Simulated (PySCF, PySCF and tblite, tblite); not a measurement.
# 2,2-difluorocyclohexanone (C6H8F2O): conformers and averaged spectra

Aim: find the conformers of 2,2-difluorocyclohexanone (C6H8F2O) (`O=C1CCCCC1(F)F`), weigh them, and average their properties.

Programs: PySCF 2.14.0 with density-fitted response routines of our own, and tblite 0.8.0. All values are computed, except where a source is named. Atoms count from 0 throughout.

### Step 1. The starting structure

17 atoms, charge 0, multiplicity 1; geometry from: MMFF94s geometry.

Bonds of the start (Å): C1–C2 1.50, C1–C6 1.53, C2–C3 1.52, C2–H10 1.11, C2–H9 1.10, C3–C4 1.54, C3–H11 1.10, C3–H12 1.08, C4–C5 1.53, C4–H13 1.10, C4–H14 1.09, C5–C6 1.53, C5–H15 1.08, C5–H16 1.10, C6–F7 1.37, C6–F8 1.37, O0–C1 1.22.

### Step 2. GFN2-xTB relaxation, conformer 1

Job settings and geometry (Å):

```
{"job": {"xc": "GFN2-xTB", "basis": "xTB", "kind": "relax"}, "charge": 0, "multiplicity": 1}
O      0.576800     2.621100    -0.294900
C      0.311600     1.488700     0.088100
C     -1.101900     1.024100     0.308600
C     -1.354300    -0.263500    -0.462700
C     -0.320300    -1.342100    -0.094400
C      1.099600    -0.835000    -0.336500
C      1.376900     0.450100     0.439000
F      2.648400     0.867400     0.168200
F      1.364600     0.151300     1.776800
H     -1.282300     0.894200     1.383900
H     -1.798000     1.803300    -0.052600
H     -2.363700    -0.647500    -0.232900
H     -1.316200    -0.074100    -1.523000
H     -0.490200    -2.236100    -0.712100
H     -0.442700    -1.627300     0.949500
H      1.265100    -0.658900    -1.392200
H      1.819400    -1.603600    -0.022600
```

The run is started by

```
> OMP_NUM_THREADS=1 python ens_run.py task.json out
```

This one command runs the whole study; its stages follow in the order run.

What it wrote:

```text
step      E/eV     max force
  0    -828.86010    2.312
  1    -828.88585    2.769
  2    -828.93252    0.307
  3    -828.93913    0.237
  4    -828.94615    0.152
  5    -828.94873    0.195
  6    -828.95299    0.178
  7    -828.95485    0.106
  8    -828.95624    0.071
  9    -828.95699    0.064
 10    -828.95774    0.074
 11    -828.95861    0.098
 12    -828.95976    0.115
 13    -828.96108    0.107
 14    -828.96242    0.101
 15    -828.96359    0.083
 16    -828.96454    0.074
 17    -828.96524    0.064
 18    -828.96576    0.071
 19    -828.96622    0.069
 20    -828.96665    0.053
 21    -828.96698    0.042
 22    -828.96720    0.033
 23    -828.96720    0.033
 24    -828.96730    0.032
 25    -828.96760    0.052
 26    -828.96768    0.076
 27    -828.96787    0.074
 28    -828.96820    0.048
 29    -828.96833    0.025
 30    -828.96852    0.032
 31    -828.96871    0.043
 32    -828.96890    0.039
 33    -828.96902    0.024
 34    -828.96911    0.020
 35    -828.96918    0.023
 36    -828.96924    0.023
 37    -828.96932    0.022
 38    -828.96942    0.028
 39    -828.96955    0.031
 40    -828.96969    0.031
 41    -828.96981    0.027
 42    -828.96992    0.026
 43    -828.97004    0.030
 44    -828.97016    0.030
 45    -828.97026    0.030
 46    -828.97033    0.017
 47    -828.97036    0.018
 48    -828.97038    0.012
 49    -828.97039    0.008
 50    -828.97040    0.006
 51    -828.97040    0.005
 52    -828.97040    0.004
```

The energy fell by 0.110 eV, and the atoms moved 0.08 Å (root mean square).

**GFN2-xTB relaxation, conformer 2**

Job settings and geometry (Å):

```
{"job": {"xc": "GFN2-xTB", "basis": "xTB", "kind": "relax"}, "charge": 0, "multiplicity": 1}
O      2.749200     0.027200    -0.561200
C      1.518200     0.027000    -0.375800
C      0.824100     1.283200     0.084300
C     -0.673200     1.224500    -0.241500
C     -1.350000     0.013400     0.435800
C     -0.449000    -1.215300     0.528800
C      0.654600    -1.218900    -0.525500
F      0.081800    -1.274600    -1.750900
F      1.371300    -2.378700    -0.383600
H      0.972100     1.406500     1.161800
H      1.258800     2.137600    -0.442500
H     -1.174600     2.137300     0.084300
H     -0.812000     1.147200    -1.310100
H     -2.248200    -0.236600    -0.143100
H     -1.691600     0.296100     1.437200
H     -1.054600    -2.121800     0.460900
H      0.015900    -1.242300     1.531300
```

What it wrote:

```text
step      E/eV     max force
  0    -828.60166    3.677
  1    -828.63521    4.438
  2    -828.73972    0.480
  3    -828.74922    0.258
  4    -828.76113    0.303
  5    -828.76440    0.229
  6    -828.76766    0.131
  7    -828.76900    0.122
  8    -828.77048    0.132
  9    -828.77135    0.098
 10    -828.77184    0.057
 11    -828.77214    0.065
 12    -828.77250    0.060
 13    -828.77293    0.060
 14    -828.77344    0.058
 15    -828.77400    0.066
 16    -828.77467    0.076
 17    -828.77539    0.062
 18    -828.77599    0.058
 19    -828.77640    0.048
 20    -828.77674    0.044
 21    -828.77711    0.051
 22    -828.77749    0.043
 23    -828.77779    0.049
 24    -828.77801    0.038
 25    -828.77801    0.038
 26    -828.77811    0.032
 27    -828.77826    0.066
 28    -828.77831    0.032
 29    -828.77834    0.028
 30    -828.77843    0.014
 31    -828.77846    0.015
 32    -828.77850    0.018
 33    -828.77853    0.019
 34    -828.77857    0.015
 35    -828.77860    0.016
 36    -828.77864    0.016
 37    -828.77868    0.023
 38    -828.77873    0.025
 39    -828.77881    0.024
 40    -828.77891    0.031
 41    -828.77902    0.032
 42    -828.77917    0.034
 43    -828.77936    0.039
 44    -828.77963    0.040
 45    -828.77998    0.048
 46    -828.78034    0.057
 47    -828.78070    0.051
 48    -828.78107    0.052
 49    -828.78146    0.055
 50    -828.78176    0.052
 51    -828.78194    0.045
 52    -828.78207    0.092
 53    -828.78224    0.040
 54    -828.78256    0.054
 55    -828.78282    0.074
 56    -828.78310    0.053
 57    -828.78332    0.041
 58    -828.78361    0.036
 59    -828.78381    0.041
 60    -828.78404    0.090
 61    -828.78434    0.077
 62    -828.78472    0.131
 63    -828.78529    0.105
 64    -828.78592    0.080
 65    -828.78653    0.104
 66    -828.78787    0.124
 67    -828.78940    0.196
 68    -828.79437    0.152
 69    -828.79660    0.170
 70    -828.79997    0.437
 71    -828.80394    0.150
 72    -828.80901    0.132
 73    -828.81351    0.245
 74    -828.81660    0.124
 75    -828.81964    0.135
 76    -828.82629    0.241
 77    -828.83007    0.151
 78    -828.83414    0.214
 79    -828.84000    0.295
 80    -828.84265    0.195
 81    -828.84545    0.157
 82    -828.84746    0.091
 83    -828.84895    0.097
 84    -828.85031    0.093
 85    -828.85139    0.086
 86    -828.85228    0.086
 87    -828.85288    0.077
 88    -828.85327    0.081
 89    -828.85359    0.053
 90    -828.85391    0.049
 91    -828.85424    0.038
 92    -828.85447    0.038
 93    -828.85472    0.034
 94    -828.85498    0.034
 95    -828.85522    0.029
 96    -828.85539    0.029
 97    -828.85551    0.023
 98    -828.85562    0.023
 99    -828.85571    0.019
100    -828.85579    0.017
101    -828.85582    0.013
102    -828.85584    0.010
103    -828.85586    0.009
104    -828.85587    0.009
105    -828.85588    0.007
106    -828.85589    0.007
107    -828.85590    0.009
108    -828.85591    0.010
109    -828.85592    0.009
110    -828.85593    0.010
111    -828.85594    0.009
112    -828.85595    0.008
113    -828.85596    0.009
114    -828.85596    0.009
115    -828.85597    0.008
116    -828.85598    0.006
117    -828.85599    0.009
118    -828.85600    0.008
119    -828.85601    0.008
120    -828.85601    0.007
121    -828.85602    0.009
122    -828.85603    0.011
123    -828.85604    0.007
124    -828.85604    0.007
125    -828.85605    0.005
126    -828.85605    0.005
127    -828.85605    0.004
```

The energy fell by 0.254 eV, and the atoms moved 0.69 Å (root mean square).

### Step 3. DFT optimisation, start 1: PBE0-D3(BJ)/def2-SVP

Job settings and geometry (Å):

```
{"job": {"kind": "geom", "xc": "PBE0", "basis": "def2-SVP", "d3": "d3bj", "grid": 1, "maxiter": 40}, "charge": 0, "multiplicity": 1}
O      0.601871     2.528162    -0.479409
C      0.303762     1.499896     0.057223
C     -1.092457     1.021524     0.338524
C     -1.343110    -0.262329    -0.466390
C     -0.325260    -1.337080    -0.099180
C      1.097820    -0.843929    -0.348522
C      1.346176     0.434550     0.448649
F      2.610971     0.885300     0.256062
F      1.256638     0.173566     1.790406
H     -1.183348     0.805627     1.405240
H     -1.804261     1.800459     0.064897
H     -2.353425    -0.619122    -0.262633
H     -1.274222    -0.035731    -1.532618
H     -0.502298    -2.235666    -0.691542
H     -0.433578    -1.600369     0.955072
H      1.254092    -0.613012    -1.403940
H      1.833631    -1.589816    -0.041748
```

What it wrote:

```text
step      E/eV     max force
  0    -13808.80559   1.0019
  1    -13808.85841   0.4999
  2    -13808.85955   0.2984
  3    -13808.86130   0.1883
  4    -13808.86156   0.0871
  5    -13808.86158   0.0409
  6    -13808.86155   0.0060
```

It took 75 s on 1 thread of Arm Neoverse V2, shared host; peak memory 0.69 GiB.

Relaxing gained 0.056 eV and moved the atoms by 0.07 Å on average (rms).

### Step 4. DFT optimisation, start 2: PBE0-D3(BJ)/def2-SVP

Job settings and geometry (Å):

```
{"job": {"kind": "geom", "xc": "PBE0", "basis": "def2-SVP", "d3": "d3bj", "grid": 1, "maxiter": 40}, "charge": 0, "multiplicity": 1}
O      2.532321    -0.003376     0.640996
C      1.490371     0.080728     0.056136
C      0.740358     1.357024    -0.211131
C     -0.774846     1.130241    -0.248548
C     -1.147407     0.030862     0.744581
C     -0.608179    -1.318284     0.260046
C      0.731064    -1.154434    -0.464139
F      0.521661    -1.004470    -1.811274
F      1.481066    -2.278833    -0.351231
H      1.021027     2.075457     0.561481
H      1.094344     1.750261    -1.167769
H     -1.286650     2.059376     0.002654
H     -1.092003     0.833698    -1.249319
H     -2.229738    -0.032958     0.857123
H     -0.721644     0.273632     1.720719
H     -1.301748    -1.782567    -0.444249
H     -0.456995    -2.004327     1.094012
```

What it wrote:

```text
step      E/eV     max force
  0    -13808.62917   1.0403
  1    -13808.68088   0.4026
  2    -13808.68250   0.2057
  3    -13808.68347   0.2836
  4    -13808.68409   0.0678
  5    -13808.68433   0.0234
```

Run time: 65 s. Hardware: 1 thread of Arm Neoverse V2, shared host; peak memory 0.7 GiB.

The energy fell by 0.055 eV, and the atoms moved 0.09 Å (root mean square).

### Step 5. Shieldings, conformer 1: PBE0/pcSseg-1 in chloroform

Job settings and geometry (Å):

```
{"job": {"xc": "PBE0", "basis": "pcSseg-1", "solvent": "chloroform", "kind": "nmr", "pop": true}, "charge": 0, "multiplicity": 1}
O      0.634297     2.593233    -0.297340
C      0.313243     1.506599     0.099138
C     -1.102852     1.032574     0.300213
C     -1.351350    -0.279265    -0.454930
C     -0.320979    -1.346143    -0.098855
C      1.100470    -0.852318    -0.343816
C      1.363935     0.426494     0.420135
F      2.599501     0.888043     0.178552
F      1.270322     0.177818     1.762983
H     -1.240841     0.862560     1.382394
H     -1.785203     1.834620    -0.012864
H     -2.368773    -0.640298    -0.239721
H     -1.314446    -0.080431    -1.540147
H     -0.502305    -2.261994    -0.681521
H     -0.423235    -1.622340     0.963718
H      1.263336    -0.637418    -1.412979
H      1.857881    -1.589703    -0.034869
```

What it wrote:

```text
coarse grid: 14736 points
cycle   1  E = -507.5209757626  dE =  1.387e+00  |g| = 1.007e+00  |ddm| = 3.651e+00
cycle   2  E = -507.0735723528  dE =  4.474e-01  |g| = 1.883e+00  |ddm| = 2.102e+00
cycle   3  E = -507.6976071869  dE = -6.240e-01  |g| = 2.084e-01  |ddm| = 1.569e+00
cycle   4  E = -507.7053662611  dE = -7.759e-03  |g| = 8.471e-02  |ddm| = 1.982e-01
cycle   5  E = -507.7066054507  dE = -1.239e-03  |g| = 1.650e-02  |ddm| = 6.585e-02
cycle   6  E = -507.7066554320  dE = -4.998e-05  |g| = 5.803e-03  |ddm| = 1.519e-02
cycle   7  E = -507.7066613737  dE = -5.942e-06  |g| = 1.170e-03  |ddm| = 4.522e-03
final grid: 144640 points
cycle   8  E = -507.7855670833  dE = -3.613e-05  |g| = 1.397e-02  |ddm| = 3.079e-02
cycle   9  E = -507.7854794352  dE =  8.765e-05  |g| = 2.588e-02  |ddm| = 2.761e-02
cycle  10  E = -507.7856052555  dE = -1.258e-04  |g| = 2.302e-03  |ddm| = 1.845e-02
cycle  11  E = -507.7856063557  dE = -1.100e-06  |g| = 2.962e-04  |ddm| = 1.768e-03
cycle  12  E = -507.7856063688  dE = -1.305e-08  |g| = 1.197e-04  |ddm| = 2.936e-04
cycle  13  E = -507.7856063708  dE = -1.964e-09  |g| = 3.832e-05  |ddm| = 9.063e-05
cycle  14  E = -507.7856063710  dE = -2.626e-10  |g| = 4.174e-06  |ddm| = 3.147e-05
converged SCF energy = -507.7856063710

GIAO shielding tensors (ppm)
atom      isotropic    diamagn.    paramagn.     s11        s22        s33       span
  0 O     -300.991     396.608    -697.600   -879.030   -389.115    365.171   1244.201
  1 C      -25.034     250.444    -275.477   -117.365    -52.113     94.377    211.742
  2 C      141.548     250.859    -109.312    120.815    139.703    164.124     43.309
  3 C      155.453     246.854     -91.401    141.285    155.388    169.685     28.399
  4 C      160.573     247.396     -86.824    154.742    157.206    169.771     15.028
  5 C      145.256     250.516    -105.260    127.112    147.153    161.504     34.392
  6 C       65.441     247.059    -181.618     42.267     66.862     87.193     44.927
  7 F      318.086     470.123    -152.037    227.349    344.083    382.827    155.478
  8 F      304.987     475.819    -170.832    209.018    324.672    381.271    172.253
  9 H       28.470      29.290      -0.820     25.333     27.574     32.502      7.168
 10 H       28.871      29.087      -0.216     24.720     27.427     34.466      9.746
 11 H       29.246      28.702       0.544     24.257     27.149     36.332     12.075
 12 H       29.628      29.802      -0.174     25.310     28.151     35.424     10.115
 13 H       29.509      28.857       0.652     24.527     27.324     36.675     12.148
 14 H       29.356      30.104      -0.748     25.553     28.195     34.319      8.766
 15 H       29.489      30.124      -0.635     25.579     28.460     34.429      8.850
 16 H       28.803      28.803      -0.000     24.433     27.623     34.352      9.920
```

Wall time 24 s (1 thread of Arm Neoverse V2, shared host); peak memory 1.1 GiB.

Key values: HOMO -7.61 eV, LUMO -1.07 eV; dipole 4.95 D.

### Step 6. Single-point energy, conformer 1: B3LYP/def2-SVPD in chloroform

Changed since step 5:

```diff
@@ -1,2 +1,2 @@
-{"job": {"xc": "PBE0", "basis": "pcSseg-1", "solvent": "chloroform", "kind": "nmr", "pop": true}, "charge": 0, "multiplicity": 1}
+{"job": {"xc": "B3LYP", "basis": "def2-SVPD", "solvent": "chloroform", "kind": "sp"}, "charge": 0, "multiplicity": 1}
 O      0.634297     2.593233    -0.297340
```

What it wrote:

```text
coarse grid: 14736 points
cycle   1  E = -507.7441263930  dE =  1.268e+00  |g| = 1.021e+00  |ddm| = 6.168e+00
cycle   2  E = -507.1497703364  dE =  5.944e-01  |g| = 2.057e+00  |ddm| = 3.723e+00
cycle   3  E = -507.9304988144  dE = -7.807e-01  |g| = 2.475e-01  |ddm| = 2.726e+00
cycle   4  E = -507.9421040456  dE = -1.161e-02  |g| = 9.641e-02  |ddm| = 4.075e-01
cycle   5  E = -507.9437927312  dE = -1.689e-03  |g| = 2.061e-02  |ddm| = 1.257e-01
cycle   6  E = -507.9438723883  dE = -7.966e-05  |g| = 6.970e-03  |ddm| = 3.271e-02
cycle   7  E = -507.9438815452  dE = -9.157e-06  |g| = 1.317e-03  |ddm| = 1.055e-02
final grid: 144640 points
cycle   8  E = -508.0339608993  dE = -5.624e-05  |g| = 8.968e-03  |ddm| = 1.775e-01
cycle   9  E = -508.0339282783  dE =  3.262e-05  |g| = 1.585e-02  |ddm| = 2.815e-02
cycle  10  E = -508.0339762038  dE = -4.793e-05  |g| = 2.188e-03  |ddm| = 1.850e-02
cycle  11  E = -508.0339771336  dE = -9.298e-07  |g| = 2.994e-04  |ddm| = 2.660e-03
cycle  12  E = -508.0339771463  dE = -1.271e-08  |g| = 1.269e-04  |ddm| = 6.770e-04
cycle  13  E = -508.0339771494  dE = -3.067e-09  |g| = 3.229e-05  |ddm| = 2.006e-04
cycle  14  E = -508.0339771496  dE = -2.179e-10  |g| = 5.447e-06  |ddm| = 8.652e-05
converged SCF energy = -508.0339771496
```

Run time: 19 s. Hardware: 1 thread of Arm Neoverse V2, shared host; peak memory 0.99 GiB.

In short: HOMO -7.49 eV, LUMO -1.48 eV; dipole 5.36 D.

### Step 7. Shieldings, conformer 2: PBE0/pcSseg-1 in chloroform

Job settings and geometry (Å):

```
{"job": {"xc": "PBE0", "basis": "pcSseg-1", "solvent": "chloroform", "kind": "nmr", "pop": false}, "charge": 0, "multiplicity": 1}
O      2.612404    -0.016823     0.462075
C      1.509932     0.064910    -0.005555
C      0.744121     1.356273    -0.188659
C     -0.771864     1.146487    -0.251679
C     -1.186438     0.030436     0.704033
C     -0.592016    -1.324166     0.293725
C      0.725719    -1.180785    -0.449646
F      0.478098    -1.004803    -1.786668
F      1.474930    -2.285172    -0.326093
H      1.036498     2.009202     0.649123
H      1.124873     1.840620    -1.104473
H     -1.287660     2.084432     0.001726
H     -1.075864     0.885156    -1.276832
H     -2.281852    -0.047330     0.766492
H     -0.839466     0.291399     1.719167
H     -1.263864    -1.872487    -0.385900
H     -0.414548    -1.965321     1.169253
```

What it wrote:

```text
coarse grid: 14736 points
cycle   1  E = -507.5116152701  dE =  1.380e+00  |g| = 1.012e+00  |ddm| = 3.701e+00
cycle   2  E = -507.0543229321  dE =  4.573e-01  |g| = 1.899e+00  |ddm| = 2.138e+00
cycle   3  E = -507.6898473745  dE = -6.355e-01  |g| = 2.119e-01  |ddm| = 1.601e+00
cycle   4  E = -507.6978668650  dE = -8.019e-03  |g| = 8.526e-02  |ddm| = 2.053e-01
cycle   5  E = -507.6991122503  dE = -1.245e-03  |g| = 1.692e-02  |ddm| = 6.663e-02
cycle   6  E = -507.6991647507  dE = -5.250e-05  |g| = 5.862e-03  |ddm| = 1.513e-02
cycle   7  E = -507.6991708106  dE = -6.060e-06  |g| = 1.168e-03  |ddm| = 4.461e-03
final grid: 144640 points
cycle   8  E = -507.7789392268  dE = -4.034e-05  |g| = 1.380e-02  |ddm| = 3.453e-02
cycle   9  E = -507.7788504127  dE =  8.881e-05  |g| = 2.591e-02  |ddm| = 2.828e-02
cycle  10  E = -507.7789764475  dE = -1.260e-04  |g| = 2.125e-03  |ddm| = 1.890e-02
cycle  11  E = -507.7789774147  dE = -9.672e-07  |g| = 2.979e-04  |ddm| = 1.651e-03
cycle  12  E = -507.7789774298  dE = -1.512e-08  |g| = 1.138e-04  |ddm| = 2.953e-04
cycle  13  E = -507.7789774315  dE = -1.696e-09  |g| = 4.001e-05  |ddm| = 9.049e-05
cycle  14  E = -507.7789774318  dE = -2.666e-10  |g| = 4.122e-06  |ddm| = 3.159e-05
converged SCF energy = -507.7789774318

GIAO shielding tensors (ppm)
atom      isotropic    diamagn.    paramagn.     s11        s22        s33       span
  0 O     -310.728     397.147    -707.875   -904.087   -408.165    380.068   1284.155
  1 C      -26.615     250.816    -277.431   -115.489    -55.379     91.023    206.512
  2 C      143.498     250.798    -107.300    129.141    139.735    161.618     32.478
  3 C      162.239     247.881     -85.642    152.627    164.985    169.104     16.477
  4 C      162.645     247.504     -84.859    157.640    160.240    170.054     12.414
  5 C      147.849     249.015    -101.165    128.617    146.001    168.930     40.313
  6 C       65.587     246.522    -180.935     43.448     65.995     87.317     43.869
  7 F      290.790     476.099    -185.309    195.886    322.042    354.442    158.555
  8 F      315.327     470.106    -154.780    210.094    344.899    390.986    180.892
  9 H       28.854      29.317      -0.463     24.380     28.187     33.994      9.613
 10 H       28.457      28.134       0.323     24.959     26.354     34.058      9.099
 11 H       29.513      28.861       0.652     24.513     27.118     36.910     12.397
 12 H       29.182      30.271      -1.090     26.220     27.504     33.822      7.602
 13 H       29.503      28.803       0.699     24.575     27.195     36.738     12.163
 14 H       29.861      30.103      -0.242     25.604     27.879     36.101     10.497
 15 H       28.791      28.836      -0.046     24.864     28.117     33.391      8.528
 16 H       29.120      29.339      -0.218     24.230     28.352     34.778     10.548
```

Wall time 23 s (1 thread of Arm Neoverse V2, shared host); peak memory 1.1 GiB.

This run: HOMO -7.61 eV, LUMO -1.12 eV; dipole 4.76 D.

### Step 8. Single-point energy, conformer 2: B3LYP/def2-SVPD in chloroform

Changed since step 7:

```diff
@@ -1,2 +1,2 @@
-{"job": {"xc": "PBE0", "basis": "pcSseg-1", "solvent": "chloroform", "kind": "nmr", "pop": false}, "charge": 0, "multiplicity": 1}
+{"job": {"xc": "B3LYP", "basis": "def2-SVPD", "solvent": "chloroform", "kind": "sp"}, "charge": 0, "multiplicity": 1}
 O      2.612404    -0.016823     0.462075
```

What it wrote:

```text
coarse grid: 14736 points
cycle   1  E = -507.7344988330  dE =  1.261e+00  |g| = 1.025e+00  |ddm| = 6.528e+00
cycle   2  E = -507.1253102376  dE =  6.092e-01  |g| = 2.076e+00  |ddm| = 3.771e+00
cycle   3  E = -507.9225980727  dE = -7.973e-01  |g| = 2.517e-01  |ddm| = 2.748e+00
cycle   4  E = -507.9345934227  dE = -1.200e-02  |g| = 9.729e-02  |ddm| = 4.405e-01
cycle   5  E = -507.9362984973  dE = -1.705e-03  |g| = 2.125e-02  |ddm| = 1.314e-01
cycle   6  E = -507.9363831964  dE = -8.470e-05  |g| = 7.017e-03  |ddm| = 3.548e-02
cycle   7  E = -507.9363924617  dE = -9.265e-06  |g| = 1.314e-03  |ddm| = 1.183e-02
final grid: 144640 points
cycle   8  E = -508.0275504789  dE = -6.000e-05  |g| = 8.353e-03  |ddm| = 2.025e-01
cycle   9  E = -508.0275184861  dE =  3.199e-05  |g| = 1.535e-02  |ddm| = 2.914e-02
cycle  10  E = -508.0275639744  dE = -4.549e-05  |g| = 2.002e-03  |ddm| = 1.869e-02
cycle  11  E = -508.0275647660  dE = -7.916e-07  |g| = 2.966e-04  |ddm| = 2.571e-03
cycle  12  E = -508.0275647791  dE = -1.304e-08  |g| = 1.240e-04  |ddm| = 7.252e-04
cycle  13  E = -508.0275647819  dE = -2.790e-09  |g| = 3.153e-05  |ddm| = 1.988e-04
cycle  14  E = -508.0275647821  dE = -2.057e-10  |g| = 5.320e-06  |ddm| = 8.797e-05
converged SCF energy = -508.0275647821
```

Wall time 18 s (1 thread of Arm Neoverse V2, shared host); peak memory 1 GiB.

This run: HOMO -7.50 eV, LUMO -1.54 eV; dipole 5.14 D.

(Part 1 of 2 ends here.)
